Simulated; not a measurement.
# Bi (diamond type): how the settings move a single-point run

Question: which choices in the input matter for Bi (diamond type)?

Method: reference: DFT, LDA, PAW with the program's default frozen-core files, scalar-relativistic.

**1. The starting structure**

Symmetry: Fd-3m, No. 227, cubic system. Conventional cell: a = 5.439 Å, b = 5.439 Å, c = 5.439 Å, α = 90.00°, β = 90.00°, γ = 90.00°. Around Bi (site symmetry -43m) lie 4 Bi at 2.36 Å.

Coordinates:

```cif
data_structure
_symmetry_space_group_name_H-M 'P 1'
_symmetry_Int_Tables_number 1
_cell_length_a 3.8462
_cell_length_b 3.8462
_cell_length_c 3.8462
_cell_angle_alpha 60.000
_cell_angle_beta 60.000
_cell_angle_gamma 60.000
_cell_volume 40.23
loop_
_atom_site_label
_atom_site_type_symbol
_atom_site_fract_x
_atom_site_fract_y
_atom_site_fract_z
_atom_site_occupancy
Bi1 Bi 0.87500 0.87500 0.87500 1
Bi2 Bi 0.12500 0.12500 0.12500 1
```

**2. The reference run**

input.yaml

```yaml
crystal:
  lattice:
    - [0.0, 2.7196689618, 2.7196689618]
    - [2.7196689618, 0.0, 2.7196689618]
    - [2.7196689618, 2.7196689618, 0.0]
  atoms:
    - { symbol: Bi, position: [-0.125, -0.125, -0.125] }
    - { symbol: Bi, position: [0.125, 0.125, 0.125] }
kpoints:
  mp_grid: { grid: [11, 11, 11] }
scf:
  occupations: { method: fermi_dirac, width: 0.08 }
hamiltonian:
  xc: lda
  pseudopotentials: { kind: paw }
output:
  forces: true
  stress: true
  eigenvalues: true
  populations: true
```

Run with:

```console
$ dft run input.yaml --threads 1 --pin off --max-ram 2048MiB --backend cpu --events-out ev --progress --plain --runs-dir out
```

Excerpt of the output:

```text
[...]
Basis set: ecut = 420 eV, 749 PW (Γ)
[...]
k-points: 56 of 1331
[...]
SCF iter   1: F=—  HF=-24159.111284 eV  |F-HF|=—  |Δ(HF+E_count)|=         —  Δρ=7.40e-3  dr2=7.51e-3  ethr=1.77e-3  ⟨swp⟩=6.0  Hψ=5299  notcnv=0
preconditioner: auto → Kerker (q_TF=auto, 2.598 Å⁻¹)  [metal: Δε(μ)=0.032 eV  Ē_g=24.097 eV  σ=0.080 eV  W_gap=0.10  n_scr=14 (ndim 8)  ℏωp=32.1 eV  f_vac=0.000  D(μ)=0.54/eV (n_scr^D=0)]
SCF iter   2: F=—  HF=-24159.111507 eV  |F-HF|=—  |Δ(HF+E_count)|=   2.23e-4  Δρ=4.19e-3  dr2=2.42e-3  ethr=2.50e-5  ⟨swp⟩=2.8  Hψ=2401  notcnv=0
[...]
SCF iter   5: F=—  HF=-24159.111248 eV  |F-HF|=—  |Δ(HF+E_count)|=   1.34e-6  Δρ=3.05e-5  dr2=6.23e-7  ethr=3.38e-8  ⟨swp⟩=2.5  Hψ=1935  notcnv=0
SCF iter   6: F=-24159.111247 eV  HF=-24159.111247 eV  |F-HF|=3.13e-8  |Δ(HF+E_count)|=   1.35e-7  Δρ=1.22e-5  dr2=5.28e-8  ethr=3.33e-10  ⟨swp⟩=7.7  Hψ=5576  notcnv=0
[...]
SCF converged after 6 iterations
Free energy (F): -24159.111247 eV
[...]
E sigma→0 (E₀):  -24159.105430 eV
[...]
Fermi energy:    21.265010 eV
[...]
  P = ⅓ Tr σ = 162.1118 GPa (1621.118 kbar)
[...]
```

Wall time 3.9 s (1 thread of AMD EPYC 7R43 (Zen 3), shared host); peak memory 0.37 GiB.

**3. Changed: accuracy high, ecutwfc 450 eV**

Changes to input.yaml since step 2:

```diff
@@ -20 +20,4 @@
   populations: true
+accuracy: high
+basis:
+  ecutwfc: "450 eV"
```

Run with:

```console
$ dft run input.yaml --threads 1 --pin off --max-ram 2048MiB --backend cpu --events-out ev --progress --plain --runs-dir out
```

Log, shortened:

```text
[...]
Pseudopotentials: kind: paw
Pseudopotential: Bi, paw, valence charge 15, recommended cutoff 420 eV (normal)
Functional definition: SPW92
[...]
Crystal: 2 atoms, lattice volume = 40.233 Å³
Basis set: ecut = 450 eV, 893 PW (Γ)
Bands: 19, of which v1, the nominal top of the filled ones, is band 15 counted from 1 (14 counted from 0)
Symmetry: 48 space group operations
Space group: Fd-3m (ITA 227), of the structure as read, at distance tolerance 3.4e-5 Å
k-points: 56 of 1331
[...]
SCF iter   1: F=—  HF=-24159.113701 eV  |F-HF|=—  |Δ(HF+E_count)|=         —  Δρ=7.50e-3  dr2=7.65e-3  ethr=1.77e-3  ⟨swp⟩=6.1  Hψ=5342  notcnv=0
[...]
SCF iter   9: F=-24159.113552 eV  HF=-24159.113552 eV  |F-HF|=3.64e-12  |Δ(HF+E_count)|=  1.09e-11  Δρ=7.10e-8  dr2=1.73e-12  ethr=1.00e-12  ⟨swp⟩=7.1  Hψ=5278  notcnv=0
[...]
SCF converged after 9 iterations
Free energy (F): -24159.113552 eV
[...]
E sigma→0 (E₀):  -24159.107734 eV
Entropy (-TS):   -0.011635 eV (-5.818 meV/atom)
Fermi energy:    21.264627 eV
[...]
--- Forces (eV/Å), atoms counted from 1 ---
  atom   1  Bi     0.00000000     0.00000000    -0.00000000
  atom   2  Bi    -0.00000000    -0.00000000    -0.00000000
[...]
--- Stress (GPa, compression-positive) ---
      162.096577      -0.000000       0.000000
        0.000000     162.096577      -0.000000
        0.000000       0.000000     162.096577
  P = ⅓ Tr σ = 162.0966 GPa (1620.966 kbar)
--- Band table (eV; the first three rows and the last of 56) ---
  k-point 0: bands = ["-5.5826", "-5.5826", "-5.5826", "-5.2908", "-5.2908", "-3.6292", "-3.6292", "-3.6292", "-3.3064", "-3.3064", "0.5732", "18.0853", "19.2577", "19.2577", "19.2577", "21.5105", "21.5105", "21.5105", "23.0924"]
[...]
--- Löwdin populations: 2 sites ---
  site symbol       q [e]
     0     Bi     14.8600
     1     Bi     14.8600
  spilling = 0.009337 (of n_electrons = 30.000000)
```

Run time: 4.6 s. Hardware: 1 thread of AMD EPYC 7R43 (Zen 3), shared host; peak memory 0.38 GiB.

Changing the accuracy level and cutoff moves the energy by -1.2 meV/atom.

**4. Changed: mp_grid.grid [7, 7, 7], occupations.method methfessel_paxton, occupations.width 0.15**

Changes to input.yaml since step 2:

```diff
@@ -9,5 +9,5 @@
 kpoints:
-  mp_grid: { grid: [11, 11, 11] }
+  mp_grid: { grid: [7, 7, 7] }
 scf:
-  occupations: { method: fermi_dirac, width: 0.08 }
+  occupations: { method: methfessel_paxton, width: 0.15 }
 hamiltonian:
```

Run with:

```console
$ dft run input.yaml --threads 1 --pin off --max-ram 2048MiB --backend cpu --events-out ev --progress --plain --runs-dir out
```

Log, shortened:

```text
[...]
[... 3 set-up lines as earlier in the session ...]
[...]
Crystal: 2 atoms, lattice volume = 40.233 Å³
Basis set: ecut = 420 eV, 749 PW (Γ)
Bands: 19, of which v1, the nominal top of the filled ones, is band 15 counted from 1 (14 counted from 0)
[... 2 set-up lines as earlier in the session ...]
k-points: 20 of 343
[...]
SCF iter   1: F=—  HF=-24158.992111 eV  |F-HF|=—  |Δ(HF+E_count)|=         —  Δρ=6.71e-3  dr2=6.80e-3  ethr=1.77e-3  ⟨swp⟩=6.0  Hψ=1882  notcnv=0
[...]
SCF iter   6: F=-24158.992835 eV  HF=-24158.992835 eV  |F-HF|=3.23e-8  |Δ(HF+E_count)|=   3.87e-7  S|Δr|=    0.00e0  Δρ=1.23e-5  dr2=4.15e-8  ethr=3.33e-10  ⟨swp⟩=7.7  Hψ=2095  notcnv=0
[...]
SCF converged after 6 iterations
[...]
--- Forces (eV/Å), atoms counted from 1 ---
  atom   1  Bi     0.00000000     0.00000000    -0.00000000
  atom   2  Bi     0.00000000    -0.00000000     0.00000000
[...]
--- Stress (GPa, compression-positive) ---
      159.860740       0.000000       0.000000
        0.000000     159.860740      -0.000000
       -0.000000      -0.000000     159.860740
  P = ⅓ Tr σ = 159.8607 GPa (1598.607 kbar)
--- Band table (eV; the first three rows and the last of 20) ---
  k-point 0: bands = ["-5.6403", "-5.6403", "-5.6403", "-5.3463", "-5.3463", "-3.6864", "-3.6864", "-3.6864", "-3.3646", "-3.3646", "0.5424", "18.0488", "19.2236", "19.2236", "19.2236", "21.4922", "21.4922", "21.4922", "23.0980"]
[...]
--- Löwdin populations: 2 sites ---
  site symbol       q [e]
     0     Bi     14.8455
     1     Bi     14.8455
  spilling = 0.010302 (of n_electrons = 30.000000)
```

It took 1.6 s on 1 thread of AMD EPYC 7R43 (Zen 3), shared host; peak memory 0.31 GiB.

Changing the k-point mesh and smearing moves the energy by +56.2 meV/atom (σ→0 values), and the pressure goes from 162.1 to 159.9 GPa. More than one kind of setting changed, and this run alone doesn't tell their shares apart. Cost: 1.6 s against 3.9 s. The variant is not converged in its settings.

**5. All runs together**

```csv
run,ending,energy change,pressure (GPa),gap (eV),force (eV/Å),cycles,time
reference,converged,0,162.1,0.00,0.00,6,3.9 s
"1: accuracy high, ecutwfc 450 eV",converged,-1.2 meV/atom,162.1,0.00,0.00,9,4.6 s
"2: mp_grid.grid [7, 7, 7], occupations.method methfessel_paxton, occupations.width 0.15",converged,+56.2 meV/atom (σ→0),159.9,0.00,0.00,6,1.6 s
```

Residual by cycle in the longest SCF loop of each run; runs are numbered as in the table. The quantity is the density residual dr2, in eV.

```csv
cycle,reference,run 1,run 2
1,0.00751,0.00765,0.0068
2,0.00242,0.00246,0.00278
3,5.8e-5,5.7e-5,2.1e-4
4,1.0e-5,1.0e-5,2.8e-5
5,6.2e-7,6.0e-7,8.9e-7
6,5.3e-8,4.5e-8,4.2e-8
7,-,1.4e-9,-
8,-,4.7e-11,-
9,-,1.7e-12,-
```

**Reading.** Of the variants the dearest is «accuracy high, ecutwfc 450 eV» (4.6 s), the cheapest «mp_grid.grid [7, 7, 7], occupations.method methfessel_paxton, occupations.width 0.15» (1.6 s), on a shared host. The structure is not at rest: the sound run finds 162 GPa, so these are no properties of the relaxed crystal. 
